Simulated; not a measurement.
**C2H6BFS: geometry optimisation, by script**

What geometry does C2H6BFS take? Wanted for C2H6BFS: a geometry optimisation. SMILES: CC(F)BS.

Computed with the Python package of the program. Level of theory: Hartree-Fock/def2-SVP.

## 1. The system

Bond lengths: C1–C2 1.564 Å, C2–F3 1.408 Å, C2–B4 1.630 Å, B4–S5 1.936 Å, C1–H6 1.089 Å, C1–H7 1.078 Å, C1–H8 1.120 Å, C2–H9 1.152 Å, B4–H10 1.117 Å, S5–H11 1.383 Å. Angles (14 of 16 angles, heavy atoms first): C1–C2–F3 111.2°, C1–C2–B4 111.5°, F3–C2–B4 110.8°, C2–B4–S5 116.8°, C1–C2–H9 107.9°, F3–C2–H9 108.3°, B4–C2–H9 106.9°, C2–C1–H6 106.7°, C2–C1–H7 110.5°, C2–C1–H8 105.5°, C2–B4–H10 121.0°, S5–B4–H10 122.0°, B4–S5–H11 90.5°, H6–C1–H7 114.1°.

The script holds or builds the structure itself.

## 2. Script

run_opt.py

```python
"""Relax the C2H6BFS molecule."""

import dft as az
import numpy as np

SETTINGS = {
    "basis": "def2-SVP",
    "functional": "hf",
}

GEOMETRY = """
C    -0.11190   -1.18990    0.57250
C    -0.08400    0.35890    0.78620
F    -1.36070    0.84870    1.12040
B     0.50880    1.13110   -0.52140
S    -0.56860    1.07890   -2.12850
H    -0.49270   -1.62690    1.49480
H     0.86340   -1.54820    0.28670
H    -0.85220   -1.36630   -0.24890
H     0.63070    0.58360    1.66080
H     1.44430    1.73780   -0.45640
H     0.08830   -0.06470   -2.54560
"""

geometry = az.Crystal.molecule()
for line in GEOMETRY.strip().splitlines():
    symbol, *xyz = line.split()
    geometry = geometry.atom(symbol, [float(v) for v in xyz])

calc = (
    geometry.calculation()
    .basis(gaussian=SETTINGS["basis"])
    .functional(SETTINGS["functional"])
)
symbols = [site.symbol for site in geometry.cartesian_sites]
start = np.array([site.position_ang for site in geometry.cartesian_sites], dtype=float)
def progress(event):
    if event["event"] == "relax_step":
        row = event["data"]
        print(f"step {row['step']:3d}  E = {row['lagrangian_ev']:.6f} eV  max force {row['allowed_force_max_ev_ang']:.4f} eV/A")


rep = calc.relax(force_tolerance=0.01).session().plan().execute(on_event=progress).report
end = np.array(rep["positions_ang"])

print("reference energy %16.6f eV" % rep["reference_energy_ev"])
print("total energy     %16.6f eV" % rep["free_energy_ev"])
print("occupied (up, down):", rep["n_occupied"], " virtual:", rep["n_virtual"], " frozen:", rep["n_frozen"])

print("bond        before    after (A)")
for i, j in [(0, 1), (0, 5), (0, 6), (0, 7), (1, 2), (1, 3), (1, 8), (3, 4), (3, 9), (4, 10)]:
    d0, d1 = (np.linalg.norm(xyz[i] - xyz[j]) for xyz in (start, end))
    print(f"{symbols[i]}{i}-{symbols[j]}{j}".ljust(10), f"{d0:8.4f} {d1:8.4f}")

charges = rep["charge_distribution"]
dipole = np.array(charges["dipole_moment_e_ang"]) * 4.803205
print("dipole (D): {:.3f} {:.3f} {:.3f}, length {:.3f}".format(*dipole, np.linalg.norm(dipole)))
print("atom  Mulliken   Lowdin")
for symbol, m, l in zip(symbols, charges["mulliken_charges_e"], charges["lowdin_charges_e"]):
    print(f"{symbol:4s} {m:9.3f} {l:8.3f}")
with open("c2h6bfs_opt.xyz", "w") as handle:
    handle.write(f"{len(symbols)}\nrelaxed C2H6BFS\n")
    handle.writelines(f"{s:2s} {x:11.6f} {y:11.6f} {z:11.6f}\n" for s, (x, y, z) in zip(symbols, end))
```

## 3. The input behind the calls

The engine receives this input:

```yaml
crystal:
  periodic: [false, false, false]
  atoms:
    - { symbol: C, position_ang: [-0.1119, -1.1899, 0.5725] }
    - { symbol: C, position_ang: [-0.084, 0.3589, 0.7862] }
    - { symbol: F, position_ang: [-1.3607, 0.8487, 1.1204] }
    - { symbol: B, position_ang: [0.5088, 1.1311, -0.5214] }
    - { symbol: S, position_ang: [-0.5686, 1.0789, -2.1285] }
    - { symbol: H, position_ang: [-0.4927, -1.6269, 1.4948] }
    - { symbol: H, position_ang: [0.8634, -1.5482, 0.2867] }
    - { symbol: H, position_ang: [-0.8522, -1.3663, -0.2489] }
    - { symbol: H, position_ang: [0.6307, 0.5836, 1.6608] }
    - { symbol: H, position_ang: [1.4443, 1.7378, -0.4564] }
    - { symbol: H, position_ang: [0.0883, -0.0647, -2.5456] }
basis:
  gaussian:
    orbitals: def2-SVP
hamiltonian:
  xc: hf
relax:
  f_tol: 0.01
```

## 4. Launch

Started as:

```
$ python run_opt.py
```

Output:

```text
step   1  E = -16342.565882 eV  max force 3.7860 eV/A
step   2  E = -16342.826131 eV  max force 1.5851 eV/A
step   3  E = -16342.986057 eV  max force 0.5538 eV/A
step   4  E = -16343.114655 eV  max force 0.4827 eV/A
step   5  E = -16343.261001 eV  max force 0.9172 eV/A
step   6  E = -16343.432166 eV  max force 1.1098 eV/A
step   7  E = -16343.591184 eV  max force 0.7260 eV/A
step   8  E = -16343.713597 eV  max force 0.3268 eV/A
step   9  E = -16343.788353 eV  max force 0.3188 eV/A
step  10  E = -16343.826747 eV  max force 0.3008 eV/A
step  11  E = -16343.817223 eV  max force 0.7874 eV/A
step  12  E = -16343.845803 eV  max force 0.0897 eV/A
step  13  E = -16343.853570 eV  max force 0.0773 eV/A
step  14  E = -16343.854987 eV  max force 0.2273 eV/A
step  15  E = -16343.849050 eV  max force 0.3011 eV/A
step  16  E = -16343.856934 eV  max force 0.0900 eV/A
step  17  E = -16343.857246 eV  max force 0.0330 eV/A
step  18  E = -16343.857341 eV  max force 0.0141 eV/A
step  19  E = -16343.857354 eV  max force 0.0043 eV/A
reference energy    -16343.857354 eV
total energy        -16343.857354 eV
occupied (up, down): [24, 24]  virtual: [80, 80]  frozen: 0
bond        before    after (A)
C0-C1        1.5637   1.5210
C0-H5        1.0893   1.0904
C0-H6        1.0776   1.0908
C0-H7        1.1198   1.0913
C1-F2        1.4077   1.3775
C1-B3        1.6302   1.5848
C1-H8        1.1516   1.0956
B3-S4        1.9355   1.7894
B3-H9        1.1169   1.1963
S4-H10       1.3832   1.3349
dipole (D): 2.608 -0.690 -0.409, length 2.728
atom  Mulliken   Lowdin
C       -0.080    0.044
C        0.222    0.010
F       -0.404   -0.029
B        0.188   -0.395
S       -0.109    0.401
H        0.051    0.001
H        0.038    0.011
H        0.044    0.008
H        0.033    0.007
H       -0.051   -0.038
H        0.068   -0.019
```

Run time: 43 s. Hardware: 1 thread of Arm Neoverse V2, shared host; peak memory 0.28 GiB.

c2h6bfs_opt.xyz, as written:

```xyz
11
relaxed C2H6BFS
C    -0.043754   -1.223806    0.928756
C    -0.193120    0.261703    0.638390
F    -1.524345    0.596184    0.754193
B     0.394279    0.690221   -0.769724
S    -0.666661    1.461510   -1.986920
H    -0.466613   -1.457666    1.906198
H     1.007709   -1.513925    0.926811
H    -0.568931   -1.821796    0.182076
H     0.342765    0.829441    1.407063
H     1.550124    0.494276   -1.007986
H     0.233947    1.626858   -2.958256
```

Lines on the test bed's own set-up are left out of the output.

## 5. Size and end state of the run

From the engine's report, whether the script printed it or not:

```tsv
item	value
SCF cycles in all	148
orbitals	104
total energy (eV)	-16343.85735
```

## 6. The relaxation, step by step

The steps of the relaxation:

```csv
step,E - E(step 1) (eV),largest force component (eV/Å)
1,0.0000,3.7860
2,-0.2602,1.5851
3,-0.4202,0.5538
4,-0.5488,0.4827
5,-0.6951,0.9172
6,-0.8663,1.1098
7,-1.0253,0.7260
8,-1.1477,0.3268
9,-1.2225,0.3189
10,-1.2609,0.3008
11,-1.2513,0.7874
12,-1.2799,0.0897
13,-1.2877,0.0773
14,-1.2891,0.2273
15,-1.2832,0.3011
16,-1.2911,0.0900
17,-1.2914,0.0330
18,-1.2915,0.0141
19,-1.2915,0.0043
```

Step 1 is the start. Steps 11, 15 were tried and not accepted.

Before: Bond lengths: C1–C2 1.564 Å, C2–F3 1.408 Å, C2–B4 1.630 Å, B4–S5 1.936 Å, C1–H6 1.089 Å, C1–H7 1.078 Å, C1–H8 1.120 Å, C2–H9 1.152 Å, B4–H10 1.117 Å, S5–H11 1.383 Å. Angles (14 of 16 angles, heavy atoms first): C1–C2–F3 111.2°, C1–C2–B4 111.5°, F3–C2–B4 110.8°, C2–B4–S5 116.8°, C1–C2–H9 107.9°, F3–C2–H9 108.3°, B4–C2–H9 106.9°, C2–C1–H6 106.7°, C2–C1–H7 110.5°, C2–C1–H8 105.5°, C2–B4–H10 121.0°, S5–B4–H10 122.0°, B4–S5–H11 90.5°, H6–C1–H7 114.1°.

After: Bond lengths: C1–C2 1.521 Å, C2–F3 1.377 Å, C2–B4 1.585 Å, B4–S5 1.789 Å, C1–H6 1.090 Å, C1–H7 1.091 Å, C1–H8 1.091 Å, C2–H9 1.096 Å, B4–H10 1.196 Å, S5–H11 1.335 Å. Angles (14 of 16 angles, heavy atoms first): C1–C2–F3 108.4°, C1–C2–B4 113.4°, F3–C2–B4 111.5°, C2–B4–S5 120.1°, C1–C2–H9 108.9°, F3–C2–H9 106.7°, B4–C2–H9 107.6°, C2–C1–H6 110.0°, C2–C1–H7 110.7°, C2–C1–H8 110.9°, C2–B4–H10 119.4°, S5–B4–H10 120.5°, B4–S5–H11 98.5°, H6–C1–H7 108.6°.

## 7. Results

| quantity | value |
| --- | --- |
| total energy | -16343.8574 eV |
| dipole moment | 2.73 D |
| moves of the relaxation | 16 |
| energy gained | 1.291 eV |
| last largest force component | 0.0043 eV/Å |

**Reading.** After 16 moves the largest shift is 1.747 Å, of atom 11 (H). So large a move can change the bonding: the results belong to the relaxed structure. Notes:
- The end point is the stationary point reached from this start; no frequency run checks that it is a minimum, and the basis set is modest.
- The Löwdin charges here are taken after orthogonalising the functions within each atom; they differ from plain Löwdin charges, and their signs can be unphysical.
